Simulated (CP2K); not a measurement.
**AlHSBr (SMILES [SH][Al][Br]): PM6**

What is the vertical ionisation energy of AlHSBr at PM6? 

The results are computed with CP2K 2026.2.

3 further runs of the same task are left out: 3 set aside as unsound or not needed.

## Step 1: The system as given

AlHSBr: 4 atoms, total charge 0, spin state doublet. SMILES: `[SH][Al][Br]`. Geometry: relaxed at PBE0-D4/def2-TZVP.

Bond lengths: S1–Al2 2.193 Å, Al2–Br3 2.270 Å, S1–H4 1.345 Å. Angles: S1–Al2–Br3 115.4°, Al2–S1–H4 93.0°.

## Step 2: Energy and gradient at PM6

job.inp

```
&GLOBAL
  PROJECT job
  RUN_TYPE ENERGY_FORCE
  PRINT_LEVEL MEDIUM
&END GLOBAL

&FORCE_EVAL
  METHOD QS
  &DFT
    CHARGE 0
    MULTIPLICITY 2
    SPIN_POLARIZED T
    &QS
      METHOD PM6
      EPS_DEFAULT 1.0E-10
      &SE
        &COULOMB
          CUTOFF [angstrom] 50
          RC_RANGE [angstrom] 0
        &END COULOMB
        &EXCHANGE
          CUTOFF [angstrom] 50
          RC_RANGE [angstrom] 0
        &END EXCHANGE
      &END SE
    &END QS
    &POISSON
      PERIODIC NONE
      POISSON_SOLVER ANALYTIC
    &END POISSON
    &SCF
      SCF_GUESS ATOMIC
      EPS_SCF 1.0E-07
      MAX_SCF 30
      &OT ON
        MINIMIZER CG
        PRECONDITIONER FULL_ALL
      &END OT
      &OUTER_SCF
        EPS_SCF 1.0E-07
        MAX_SCF 10
      &END OUTER_SCF
    &END SCF
    &PRINT
      &MOMENTS
        PERIODIC F
        REFERENCE COM
        MAX_MOMENT 1
      &END MOMENTS
      &MO_CUBES
        NLUMO 5
        NHOMO -1
        WRITE_CUBE F
      &END MO_CUBES
      &HIRSHFELD OFF
      &END HIRSHFELD
    &END PRINT
  &END DFT
  &SUBSYS
    &CELL
      ABC [angstrom] 12.7 16.6 13.4
      PERIODIC NONE
    &END CELL
    &COORD
      S      0.335000     1.032000    -0.766800
      Al    -0.343200    -0.500000     0.648800
      Br     0.369500    -2.610800     0.213000
      H     -0.305700     2.018500    -0.115400
    &END COORD
    &TOPOLOGY
      &CENTER_COORDINATES
      &END CENTER_COORDINATES
    &END TOPOLOGY
  &END SUBSYS
  &PRINT
    &FORCES ON
    &END FORCES
  &END PRINT
&END FORCE_EVAL
```

Launch:

```
OMP_NUM_THREADS=1 cp2k.psmp -i job.inp > job.out 2>&1
```

Log:

```text
CP2K| version string:                                       CP2K version 2026.2
[...]
 GLOBAL| Method name                                                        CP2K
[...]
 GLOBAL| Run type                                                   ENERGY_FORCE
[...]
                             - Atoms:                                          4
[...]
                             - Spherical basis functions:                     28
[...]
 Number of electrons:                                                          9
[...]
     1 OT CG       0.15E+00    0.0     0.14046998       -15.2676119572 -1.53E+01
[...]
     9 OT CG       0.74E+00    0.0     0.00000007       -17.2126894956 -6.19E-12
  *** SCF run converged in     9 steps ***
  Core-core repulsion energy [eV]:                            431.70978192286378
  Core Hamiltonian energy [eV]:                              -723.53604571178960
  Two-electron integral energy [eV]:                         -353.10967456108602
  Electronic energy [eV]:                                    -900.09088299233258
  Total energy [eV]:                                         -468.38110106946885
  Atomic reference energy [eV]:                               467.75821060180914
  Heat of formation [kcal/mol]:                               -14.36419656157363
[...]
 SE_DIPOLE| Moment [Debye]          1.44656638      -1.56690561      -1.65406911
 SE_DIPOLE| Derivative [a.u.]       0.00000000       0.00000000       0.00000000
 *** WARNING in qs_scf_post_se.F:140 :: Printing of MO cube files not ***
 *** implemented for Semi-Empirical method.                           ***
 ENERGY| Total FORCE_EVAL ( QS ) energy [hartree]            -17.212689495637139
 FORCES| Atomic forces [hartree/bohr]
 FORCES|   Atom     x               y               z               |f|
 FORCES|      1 -4.46892099E-03 -1.07567619E-02  9.51108002E-03   1.50379462E-02
 FORCES|      2  1.10567583E-02 -4.88838197E-03 -1.46374959E-02   1.89843217E-02
 FORCES|      3 -4.32928152E-03  4.90558864E-03  4.88185850E-03   8.16333393E-03
 FORCES|      4 -2.25855576E-03  1.07395552E-02  2.44557417E-04   1.09772004E-02
 FORCES| Sum     2.77555756E-17  2.70616862E-16  4.16333634E-17
 FORCES| Total atomic force                                       2.75203915E-16
[...]
```

Wall time 2.1 s (1 thread of AMD EPYC 7R43 (Zen 3), shared host); peak memory 0.18 GiB.

## Step 3: The singlet cation

molecule.inp

```
&GLOBAL
  PROJECT molecule
  RUN_TYPE ENERGY_FORCE
  PRINT_LEVEL MEDIUM
&END GLOBAL
&FORCE_EVAL
  METHOD Quickstep
  &DFT
    CHARGE 1
    MULTIPLICITY 1
    &QS
      METHOD PM6
      EPS_DEFAULT 1.0E-10
      &SE
        &COULOMB
          CUTOFF [angstrom] 50
          RC_RANGE [angstrom] 0
        &END COULOMB
        &EXCHANGE
          CUTOFF [angstrom] 50
          RC_RANGE [angstrom] 0
        &END EXCHANGE
      &END SE
    &END QS
    &POISSON
      PERIODIC NONE
      POISSON_SOLVER ANALYTIC
    &END POISSON
    &SCF
      SCF_GUESS ATOMIC
      EPS_SCF 1.0E-07
      MAX_SCF 100
      &DIAGONALIZATION
        ALGORITHM STANDARD
      &END DIAGONALIZATION
      &MIXING
        METHOD DIRECT_P_MIXING
        ALPHA 0.4
      &END MIXING
    &END SCF
    &PRINT
      &MOMENTS
        PERIODIC F
        REFERENCE COM
        MAX_MOMENT 1
      &END MOMENTS
      &MO ON
        ENERGIES T
        OCCUPATION_NUMBERS T
        NDIGITS 6
        &EACH
          QS_SCF 0
        &END EACH
        ADD_LAST NUMERIC
      &END MO
      &HIRSHFELD OFF
      &END HIRSHFELD
    &END PRINT
  &END DFT
  &SUBSYS
    &CELL
      ABC [angstrom] 12.7 16.6 13.4
      PERIODIC NONE
    &END CELL
    &COORD
      S      0.335000     1.032000    -0.766800
      Al    -0.343200    -0.500000     0.648800
      Br     0.369500    -2.610800     0.213000
      H     -0.305700     2.018500    -0.115400
    &END COORD
    &TOPOLOGY
      &CENTER_COORDINATES
      &END CENTER_COORDINATES
    &END TOPOLOGY
  &END SUBSYS
  &PRINT
    &FORCES ON
    &END FORCES
  &END PRINT
&END FORCE_EVAL
```

Launch:

```
OMP_NUM_THREADS=1 cp2k.psmp -i molecule.inp > molecule.out 2>&1
```

Log:

```text
CP2K| version string:                                       CP2K version 2026.2
[...]
 GLOBAL| Method name                                                        CP2K
[...]
 GLOBAL| Run type                                                   ENERGY_FORCE
[...]
                             - Atoms:                                          4
[...]
                             - Spherical basis functions:                     28
[...]
 Number of electrons:                                                         16
[...]
     1 P_Mix/Diag. 0.40E+00    0.0     0.79477338       -16.1165574015 -1.61E+01
[...]
    29 DIIS/Diag.  0.17E-06    0.0     0.00000005       -16.9132616772 -8.17E-14
  *** SCF run converged in    29 steps ***
  Core-core repulsion energy [eV]:                            431.70978192286378
  Core Hamiltonian energy [eV]:                              -693.36742242334276
  Two-electron integral energy [eV]:                         -397.15123052643412
  Electronic energy [eV]:                                    -891.94303768655982
  Total energy [eV]:                                         -460.23325576369604
  Atomic reference energy [eV]:                               467.75821060180914
  Heat of formation [kcal/mol]:                               173.52959472590334
[...]
 SE_DIPOLE| Moment [Debye]          3.37093421      -6.09608220      -3.16196716
 SE_DIPOLE| Derivative [a.u.]       0.00000000       0.00000000       0.00000000
 ENERGY| Total FORCE_EVAL ( QS ) energy [hartree]            -16.913261677164112
 FORCES| Atomic forces [hartree/bohr]
 FORCES|   Atom     x               y               z               |f|
 FORCES|      1 -2.29422468E-02 -2.77824004E-02  4.10855415E-02   5.46464105E-02
 FORCES|      2  4.78344515E-02 -2.38043132E-02 -6.25761519E-02   8.22833815E-02
 FORCES|      3 -2.30422554E-02  3.81197947E-02  2.26043664E-02   4.99501918E-02
 FORCES|      4 -1.84994939E-03  1.34669189E-02 -1.11375602E-03   1.36389395E-02
 FORCES| Sum     1.38777878E-16  2.77555756E-17 -2.77555756E-17
 FORCES| Total atomic force                                       1.44222201E-16
[...]
```

Run time: 1.1 s. Hardware: 1 thread of AMD EPYC 7R43 (Zen 3), shared host; peak memory 0.18 GiB.

## Step 4: Results

At PM6:

| quantity | value |
| --- | --- |
| doublet AlHSBr: total energy | -17.21269 Eh |
| doublet AlHSBr: dipole moment | 2.70 D |
| doublet AlHSBr: heat of formation at this unrelaxed shape | -14.4 kcal/mol |
| doublet AlHSBr: largest force on an atom | 0.976 eV/Å |
| singlet cation: total energy | -16.91326 Eh |
| singlet cation: HOMO energy | -14.57 eV |
| singlet cation: heat of formation at this unrelaxed shape | 173.5 kcal/mol |
| singlet cation: largest force on an atom | 4.231 eV/Å |
| vertical ionisation energy (to the singlet cation) | 8.148 eV |

**Reading.** The vertical ionisation energy comes to 8.15 eV (786 kJ/mol). The largest force (doublet AlHSBr) is 0.98 eV/Å: the shape isn't a stationary point for this species at this level. Only the singlet of the ionised species was computed; a triplet could lie lower.
